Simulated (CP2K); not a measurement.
# C2H5AsSi (SMILES C#C[SiH2][AsH2]): PM3

What is the energy difference between two shapes of C2H5AsSi at PM3? 

The calculation is run with CP2K 2026.2.

3 further runs of the same task are left out: 3 that didn't finish.

## Step 1: Starting point

The species is C2H5AsSi (9 atoms), meant as a singlet with charge 0. SMILES: `C#C[SiH2][AsH2]`. Geometry: a GFN2-xTB relaxation, a rough one for these elements and not checked as a minimum. This is one conformer, not always the lowest.

Bond lengths: C1–C2 1.203 Å, C2–Si3 1.854 Å, Si3–As4 2.333 Å, C1–H5 1.053 Å, Si3–H6 1.474 Å, Si3–H7 1.473 Å, As4–H8 1.501 Å, As4–H9 1.504 Å. Some angles: C1–C2–Si3 178.2°, C2–Si3–As4 108.1°, C2–C1–H5 179.3°, C2–Si3–H6 106.9°, C2–Si3–H7 106.3°, As4–Si3–H6 110.8°, As4–Si3–H7 115.8°, Si3–As4–H8 92.3°, Si3–As4–H9 91.6°, H6–Si3–H7 108.5°.

## Step 2: Energy and gradient at PM3

job.inp

```
&GLOBAL
  PROJECT job
  RUN_TYPE ENERGY_FORCE
  PRINT_LEVEL MEDIUM
&END GLOBAL
&FORCE_EVAL
  METHOD QS
  &DFT
    &QS
      METHOD PM3
      EPS_DEFAULT 1.0E-10
      &SE
        &COULOMB
          CUTOFF [angstrom] 50
          RC_RANGE [angstrom] 0
        &END COULOMB
        &EXCHANGE
          CUTOFF [angstrom] 50
          RC_RANGE [angstrom] 0
        &END EXCHANGE
      &END SE
    &END QS
    &POISSON
      PERIODIC NONE
      POISSON_SOLVER ANALYTIC
    &END POISSON
    ! self-consistent field
    &SCF
      SCF_GUESS ATOMIC
      EPS_SCF 1.0E-07
      MAX_SCF 50
      &OT
        MINIMIZER DIIS
        PRECONDITIONER FULL_ALL
      &END OT
      &OUTER_SCF
        EPS_SCF 1.0E-07
        MAX_SCF 10
      &END OUTER_SCF
    &END SCF
    &PRINT
      &MOMENTS
        PERIODIC F
        REFERENCE COM
        MAX_MOMENT 1
      &END MOMENTS
      &MO_CUBES
        NLUMO 5
        NHOMO -1
        WRITE_CUBE F
      &END MO_CUBES
      &HIRSHFELD OFF
      &END HIRSHFELD
    &END PRINT
  &END DFT
  &SUBSYS
    &CELL
      ABC 15.2 15.8 17.9
      PERIODIC NONE
    &END CELL
    &COORD
      C      8.089745     8.966085     7.058845
      C      8.044155     8.795015     8.248325
      Si     7.924365     8.500035    10.074885
      As     6.003035     7.240045    10.481365
      H      8.141915     9.121065     6.018895
      H      7.827655     9.823545    10.717145
      H      9.196965     7.876865    10.478105
      H      6.658975     5.976455    10.004435
      H      6.455175     6.924485    11.881105
    &END COORD
  &END SUBSYS
  ! extra output
  &PRINT
    &FORCES ON
    &END FORCES
  &END PRINT
&END FORCE_EVAL
```

Run with:

```
$ OMP_NUM_THREADS=1 cp2k.psmp -i job.inp -o job.out
```

The program printed:

```text
CP2K| version string:                                       CP2K version 2026.2
 CP2K| Input file name                                                   job.inp

 GLOBAL| Basis set file name                                           BASIS_SET
 GLOBAL| Potential file name                                           POTENTIAL
 GLOBAL| Coordinate file name                                      __STD_INPUT__
 GLOBAL| Method name                                                        CP2K
 GLOBAL| Project name                                                        job
 GLOBAL| Run type                                                   ENERGY_FORCE
 GLOBAL| FFT library                                                       FFTW3
 GLOBAL| Diagonalization library                                       ScaLAPACK
 GLOBAL| Global print level                                               MEDIUM
 GLOBAL| Total number of message passing processes                             1
 GLOBAL| Number of threads for this process                                    1
 GLOBAL| CPU model name                                 Intel(R) Xeon(R) 6975P-C

 CELL| Volume [angstrom^3]:                                          4298.864000
 CELL| Vector a [angstrom]:      15.200     0.000     0.000   |a| =    15.200000
 CELL| Vector b [angstrom]:       0.000    15.800     0.000   |b| =    15.800000
 CELL| Vector c [angstrom]:       0.000     0.000    17.900   |c| =    17.900000
 CELL| Angle (b,c), alpha [degree]:                                    90.000000
 CELL| Angle (a,c), beta  [degree]:                                    90.000000
 CELL| Angle (a,b), gamma [degree]:                                    90.000000
 CELL| Numerically orthorhombic:                                             YES
 CELL| Periodicity                                                          NONE

 GENERATE|  Preliminary Number of Bonds generated:                             0
 GENERATE|  Achieved consistency in connectivity generation.

                                   2008 - 2015

 SEMIEMPIRICAL|                             Coulomb Integral cutoff/taper values
 SEMIEMPIRICAL| Cutoff [a.u.]                                             94.486
 SEMIEMPIRICAL| Taper  [a.u.]                                             94.486
 SEMIEMPIRICAL| Range  [a.u.]                                              0.000

 SEMIEMPIRICAL|                            Exchange Integral cutoff/taper values
 SEMIEMPIRICAL| Cutoff [a.u.]                                             94.486
 SEMIEMPIRICAL| Taper  [a.u.]                                             94.486
 SEMIEMPIRICAL| Range  [a.u.]                                              0.000

 ATOMIC KIND INFORMATION

  1. Atomic kind: C                                     Number of atoms:       2

     Orbital Basis Set                                             Carbon_STO-6G

       Number of orbital shell sets:                                           2
       Number of orbital shells:                                               2
       Number of primitive Cartesian functions:                               12
       Number of Cartesian basis functions:                                    4
       Number of spherical basis functions:                                    4
       Norm type:                                                              2

     AE Potential information for                                         Carbon
       Gaussian exponent of the core charge distribution:               3.373250
       Electronic configuration (s p d ...):                       2   2   0   0

  2. Atomic kind: Si                                    Number of atoms:       1

     Orbital Basis Set                                            Silicon_STO-6G

       Number of orbital shell sets:                                           2
       Number of orbital shells:                                               2
       Number of primitive Cartesian functions:                               12
       Number of Cartesian basis functions:                                    4
       Number of spherical basis functions:                                    4
       Norm type:                                                              2

     AE Potential information for                                        Silicon
       Gaussian exponent of the core charge distribution:               1.623245
       Electronic configuration (s p d ...):                       2   2   0   0

  3. Atomic kind: As                                    Number of atoms:       1

     Orbital Basis Set                                            Arsenic_STO-6G

       Number of orbital shell sets:                                           2
       Number of orbital shells:                                               2
       Number of primitive Cartesian functions:                               12
       Number of Cartesian basis functions:                                    4
       Number of spherical basis functions:                                    4
       Norm type:                                                              2

     AE Potential information for                                        Arsenic
       Gaussian exponent of the core charge distribution:               1.388889
       Electronic configuration (s p d ...):                       2   3   0   0

  4. Atomic kind: H                                     Number of atoms:       5

     Orbital Basis Set                                           Hydrogen_STO-6G

       Number of orbital shell sets:                                           1
       Number of orbital shells:                                               1
       Number of primitive Cartesian functions:                                6
       Number of Cartesian basis functions:                                    1
       Number of spherical basis functions:                                    1
       Norm type:                                                              2

     AE Potential information for                                       Hydrogen
       Gaussian exponent of the core charge distribution:              12.500000
       Electronic configuration (s p d ...):                       1   0   0   0

 MOLECULE KIND INFORMATION

 All atoms are their own molecule, skipping detailed information

 TOTAL NUMBERS AND MAXIMUM NUMBERS

  Total number of            - Atomic kinds:                                   4
                             - Atoms:                                          9
                             - Shell sets:                                    13
                             - Shells:                                        13
                             - Primitive Cartesian functions:                 78
                             - Cartesian basis functions:                     21
                             - Spherical basis functions:                     21

  Maximum angular momentum of the orbital basis functions:                     1

 MODULE QUICKSTEP: ATOMIC COORDINATES IN ANGSTROM

   Atom Kind Element         X             Y             Z       Z(eff)     Mass
      1    1 C     6      8.089745      8.966085      7.058845   4.0000  12.0107
      2    1 C     6      8.044155      8.795015      8.248325   4.0000  12.0107
      3    2 Si   14      7.924365      8.500035     10.074885   4.0000  28.0855
[... 5 lines of this table left out ...]
      9    4 H     1      6.455175      6.924485     11.881105   1.0000   1.0079

 SCF PARAMETERS         Density guess:                                    ATOMIC
                        --------------------------------------------------------
                        max_scf:                                              50
                        max_scf_history:                                       0
                        max_diis:                                              4
                        --------------------------------------------------------
                        eps_scf:                                        1.00E-07
                        eps_scf_history:                                0.00E+00
                        eps_diis:                                       0.00E+00
                        eps_eigval:                                     1.00E-05
                        --------------------------------------------------------
                        level_shift [a.u.]:                             0.000000
                        --------------------------------------------------------
                        Outer loop SCF in use
                        No variables optimised in outer loop
                        eps_scf                                         1.00E-07
                        max_scf                                               10
                        No outer loop optimization
                        step_size                                       5.00E-01

 PW_GRID| Information for grid number                                          1
 PW_GRID| Cutoff [a.u.]                                                      1.0
 PW_GRID| spherical cutoff:                                                   NO
 PW_GRID|   Bounds   1             -7       7                Points:          15
 PW_GRID|   Bounds   2             -7       7                Points:          15
 PW_GRID|   Bounds   3             -7       7                Points:          15
 PW_GRID| Volume element (a.u.^3)   8.596         Volume (a.u.^3)     29010.1726
 PW_GRID| Grid span                                                    FULLSPACE

 POISSON| Solver                                                        ANALYTIC
 POISSON| Periodicity                                                       NONE

 Extrapolation method: initial_guess

 Number of electrons:                                                         22
 Number of occupied orbitals:                                                 11
 Number of molecular orbitals:                                                11

 Number of orbital functions:                                                 21
 Number of independent orbital functions:                                     21

 SCF WAVEFUNCTION OPTIMIZATION

  ----------------------------------- OT ---------------------------------------
  Minimizer      : DIIS                : direct inversion
                                         in the iterative subspace
                                         using   7 DIIS vectors
                                         safer DIIS on
  Preconditioner : FULL_ALL            : diagonalization, state selective
  Precond_solver : DEFAULT
  stepsize       :    0.15000000                  energy_gap     :    0.08000000
  eps_taylor     :   0.10000E-15                  max_taylor     :             4
  ----------------------------------- OT ---------------------------------------

  Step     Update method      Time    Convergence         Total energy    Change
  ------------------------------------------------------------------------------
     1 OT DIIS     0.15E+00    0.0     0.35999731       -15.0837989657 -1.51E+01
     2 OT DIIS     0.15E+00    0.0     0.26589987       -17.0815871311 -2.00E+00
     3 OT DIIS     0.15E+00    0.0     0.15404731       -17.9284801402 -8.47E-01
[... 46 lines of this table left out ...]
    50 OT DIIS     0.15E+00    0.0     0.00000323       -18.7375808072 -1.44E-10

  Leaving inner SCF loop after reaching    50 steps.

  Core-core repulsion energy [eV]:                            971.94881336688161
  Core Hamiltonian energy [eV]:                              -743.61449461196264
  Two-electron integral energy [eV]:                        -1476.41964528847529
  Electronic energy [eV]:                                   -1481.82431725620017

  Total energy [eV]:                                         -509.87550388931868

  Atomic reference energy [eV]:                               512.20049064725288
  Heat of formation [kcal/mol]:                                53.61547258781663

  outer SCF iter =    1 RMS gradient =   0.32E-05 energy =        -18.7375808072

  ----------------------------------- OT ---------------------------------------
  Minimizer      : DIIS                : direct inversion
                                         in the iterative subspace
                                         using   7 DIIS vectors
                                         safer DIIS on
  Preconditioner : FULL_ALL            : diagonalization, state selective
  Precond_solver : DEFAULT
  stepsize       :    0.15000000                  energy_gap     :    0.08000000
  eps_taylor     :   0.10000E-15                  max_taylor     :             4
  ----------------------------------- OT ---------------------------------------

  Step     Update method      Time    Convergence         Total energy    Change
  ------------------------------------------------------------------------------
     1 OT DIIS     0.15E+00    0.0     0.00000827       -18.7375808074 -1.94E-10
     2 OT DIIS     0.15E+00    0.0     0.00000487       -18.7375808093 -1.88E-09
     3 OT DIIS     0.15E+00    0.0     0.00000093       -18.7375808104 -1.03E-09
     4 OT DIIS     0.15E+00    0.0     0.00000028       -18.7375808104 -4.57E-11
     5 OT DIIS     0.15E+00    0.0     0.00000010       -18.7375808104 -4.26E-12

  *** SCF run converged in     5 steps ***

  Core-core repulsion energy [eV]:                            971.94881336688161
  Core Hamiltonian energy [eV]:                              -743.61393305984325
  Two-electron integral energy [eV]:                        -1476.42076856429071
  Electronic energy [eV]:                                   -1481.82431734198849

  Total energy [eV]:                                         -509.87550397510694

  Atomic reference energy [eV]:                               512.20049064725288
  Heat of formation [kcal/mol]:                                53.61547060949240

  outer SCF iter =    2 RMS gradient =   0.97E-07 energy =        -18.7375808104
  outer SCF loop converged in   2 iterations or   55 steps

 POPULATION ANALYSIS

  # Atom   Element   Kind        Atomic population                    Net charge
       1      C         1                 4.189385                     -0.189385
       2      C         1                 4.336705                     -0.336705
       3      Si        2                 3.484404                      0.515596
[... 5 lines of this table left out ...]
       9      H         4                 1.118058                     -0.118058
 # Total charge                          22.000000                      0.000000

 SE_DIPOLE| Dipole type                                             non-periodic
 SE_DIPOLE| Moment [a.u.]          -0.18698537       0.13190056      -0.18883291
 SE_DIPOLE| Moment [Debye]         -0.47526936       0.33525775      -0.47996534
 SE_DIPOLE| Derivative [a.u.]       0.00000000       0.00000000       0.00000000

 *** WARNING in qs_scf_post_se.F:140 :: Printing of MO cube files not ***
 *** implemented for Semi-Empirical method.                           ***

 ENERGY| Total FORCE_EVAL ( QS ) energy [hartree]            -18.737580810403017

 FORCES| Atomic forces [hartree/bohr]
 FORCES|   Atom     x               y               z               |f|
 FORCES|      1  1.04412868E-03 -2.48125768E-03  2.48272680E-02   2.49727868E-02
 FORCES|      2 -2.63129382E-03 -3.77147395E-03  1.81365613E-02   1.87104938E-02
 FORCES|      3  8.41306914E-03  1.29619767E-02 -4.51538052E-02   4.77248227E-02
[... 6 lines of this table left out ...]
 FORCES| Sum     7.11236625E-17  2.22044605E-16 -4.02455846E-16
 FORCES| Total atomic force                                       4.65116212E-16

 MEMORY| Estimated peak process memory [MiB]                                 188

 -------------------------------------------------------------------------------
 ----                             MULTIGRID INFO                            ----
 -------------------------------------------------------------------------------
 total grid count     :          1806              cutoff [a.u.]            1.00

 -------------------------------------------------------------------------------
 -                                                                             -
 -                                T I M I N G                                  -
 -                                                                             -
 -------------------------------------------------------------------------------
 SUBROUTINE                       CALLS  ASD         SELF TIME        TOTAL TIME
                                MAXIMUM       AVERAGE  MAXIMUM  AVERAGE  MAXIMUM
 CP2K                                 1  1.0    0.003    0.003    0.356    0.356
 qs_forces                            1  2.0    0.000    0.000    0.349    0.349
 qs_energies                          1  3.0    0.000    0.000    0.348    0.348
 scf_env_do_scf                       1  4.0    0.000    0.000    0.345    0.345
 scf_env_do_scf_inner_loop           55  5.0    0.002    0.002    0.337    0.337
 qs_scf_new_mos                      55  6.0    0.000    0.000    0.304    0.304
 qs_scf_loop_do_ot                   55  7.0    0.000    0.000    0.304    0.304
 ot_scf_mini                         55  8.0    0.000    0.000    0.290    0.290
 dbcsr_multiply_generic            1186 11.3    0.015    0.015    0.257    0.257
 ot_mini                             55  9.0    0.000    0.000    0.188    0.188
 qs_ot_get_derivative                55 10.0    0.000    0.000    0.146    0.146
 make_m2s                          2372 12.3    0.009    0.009    0.127    0.127
 qs_ot_get_derivative_diag           49 11.0    0.000    0.000    0.105    0.105
 make_images                       2372 13.3    0.018    0.018    0.079    0.079
 qs_ot_get_p                         57  8.9    0.000    0.000    0.078    0.078
 -------------------------------------------------------------------------------

 -------------------------------------------------------------------------------
```

Wall time 1.3 s (1 thread of Intel Xeon 6975P-C (Granite Rapids), shared host); peak memory 0.18 GiB.

(Continued in part 2 of 2.)
